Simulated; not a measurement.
**AsBFH3: rigid scan of one bond length in Python**

How does the energy of AsBFH3 change as one bond is stretched? The task is a rigid scan of one bond length, for AsBFH3.

Computed with an electronic-structure code through its Python package. Level of theory: Hartree-Fock/def2-SVP.

## Step 1: Starting point

Bond lengths: F1–B2 1.384 Å, B2–As3 2.021 Å, B2–H4 1.189 Å, As3–H5 1.595 Å, As3–H6 1.578 Å. Angles: F1–B2–As3 120.4°, F1–B2–H4 122.4°, As3–B2–H4 117.2°, B2–As3–H5 92.1°, B2–As3–H6 92.7°, H5–As3–H6 92.7°.

The script holds or builds the structure itself.

## Step 2: The script

asbfh3.py reads:

```python
"""Stretching a bond of AsBFH3, the rest held rigid."""

import warnings

import dft as az
import matplotlib.pyplot as plt
import numpy as np

GEOMETRY = """
F    -2.02560   -0.12040   -0.74220
B    -0.76960   -0.39190   -0.22940
As    0.56550    1.09930    0.05000
H    -0.41220   -1.49590    0.02830
H     1.73270    0.26170   -0.64360
H     0.95130    0.58320    1.49060
"""

warnings.simplefilter("ignore", az.DeckWarning)

geometry = az.Crystal.molecule()
for line in GEOMETRY.strip().splitlines():
    symbol, *xyz = line.split()
    geometry = geometry.atom(symbol, [float(v) for v in xyz])

symbols = [site.symbol for site in geometry.cartesian_sites]
start = np.array([site.position_ang for site in geometry.cartesian_sites])
axis = (start[1] - start[2]) / np.linalg.norm(start[1] - start[2])
moving = [0, 1, 3]
lengths, energies = [1.72, 1.86, 2.02, 2.22, 2.53, 3.03, 3.64, 4.45], []
for length in lengths:
    xyz = start.copy()
    xyz[moving] += (length - np.linalg.norm(start[1] - start[2])) * axis
    point = az.Crystal.molecule()
    for symbol, place in zip(symbols, xyz):
        point = point.atom(symbol, place.tolist())
    base = point.calculation().basis(gaussian="def2-SVP").functional("hf").accuracy("medium")
    data = base.run(threads=1, backend="cpu").report
    energies.append(data["free_energy_ev"])
    print(f"r = {length:6.3f} A  E = {energies[-1]:.5f} eV  <S^2> = {abs(data['mean_field']['state']['spin_squared']):.3f}")

print("energy above the lowest point (eV):", [round(e - min(energies), 3) for e in energies])
plt.figure(figsize=(4.5, 3))
plt.plot(lengths, np.array(energies) - min(energies), "o-")
plt.xlabel("bond length (A)")
plt.ylabel("E - E(min) (eV)")
plt.tight_layout()
plt.savefig("scan.png", dpi=100)
```

## Step 3: Launch

The run is started by

```bash
$ python asbfh3.py
```

What it wrote:

```text
r =  1.720 A  E = -64209.59577 eV  <S^2> = 0.000
r =  1.860 A  E = -64210.66564 eV  <S^2> = 0.000
r =  2.020 A  E = -64211.10474 eV  <S^2> = 0.000
r =  2.220 A  E = -64211.01877 eV  <S^2> = 0.000
r =  2.530 A  E = -64210.29788 eV  <S^2> = 0.000
r =  3.030 A  E = -64208.84283 eV  <S^2> = 0.000
r =  3.640 A  E = -64207.33162 eV  <S^2> = 0.000
r =  4.450 A  E = -64205.91368 eV  <S^2> = 0.000
energy above the lowest point (eV): [1.509, 0.439, 0.0, 0.086, 0.807, 2.262, 3.773, 5.191]
```

Run time: 6.5 s. Hardware: 1 thread of Arm Neoverse V1, shared host; peak memory 0.23 GiB.

## Step 4: The runs side by side

One row for each of the 8 runs:

| run | distance (Å) | energy from run 3 (eV) | SCF cycles | CPU time (s) |
| --- | --- | --- | --- | --- |
| 1 | 1.72 | 1.5090 | 12 | 0.66 |
| 2 | 1.86 | 0.4391 | 12 | 0.65 |
| 3 | 2.02 | 0.0000 | 12 | 0.64 |
| 4 | 2.22 | 0.0860 | 12 | 0.65 |
| 5 | 2.53 | 0.8069 | 12 | 0.64 |
| 6 | 3.03 | 2.2619 | 11 | 0.62 |
| 7 | 3.64 | 3.7731 | 11 | 0.6 |
| 8 | 4.45 | 5.1911 | 14 | 0.61 |

## Step 5: Summary of results

| quantity | value |
| --- | --- |
| runs compared | 8 |
| range of energy | 5.191 eV |
| lowest point, distance (Å) | 2.02 |

The lowest point, at 2.02, lies inside the range. The ends stand 1.51 and 5.19 eV above it. Reading the output:
- The rest of the molecule is held rigid at a force-field or estimated start geometry, and the basis set is modest; single-reference methods fail as a bond breaks.
- The orbitals are restricted, so S² is zero by construction.
- Toward dissociation an unrestricted state can lie under the restricted one, by tenths of an eV for polar bonds under a functional and by 1 to 2 eV or more for others.
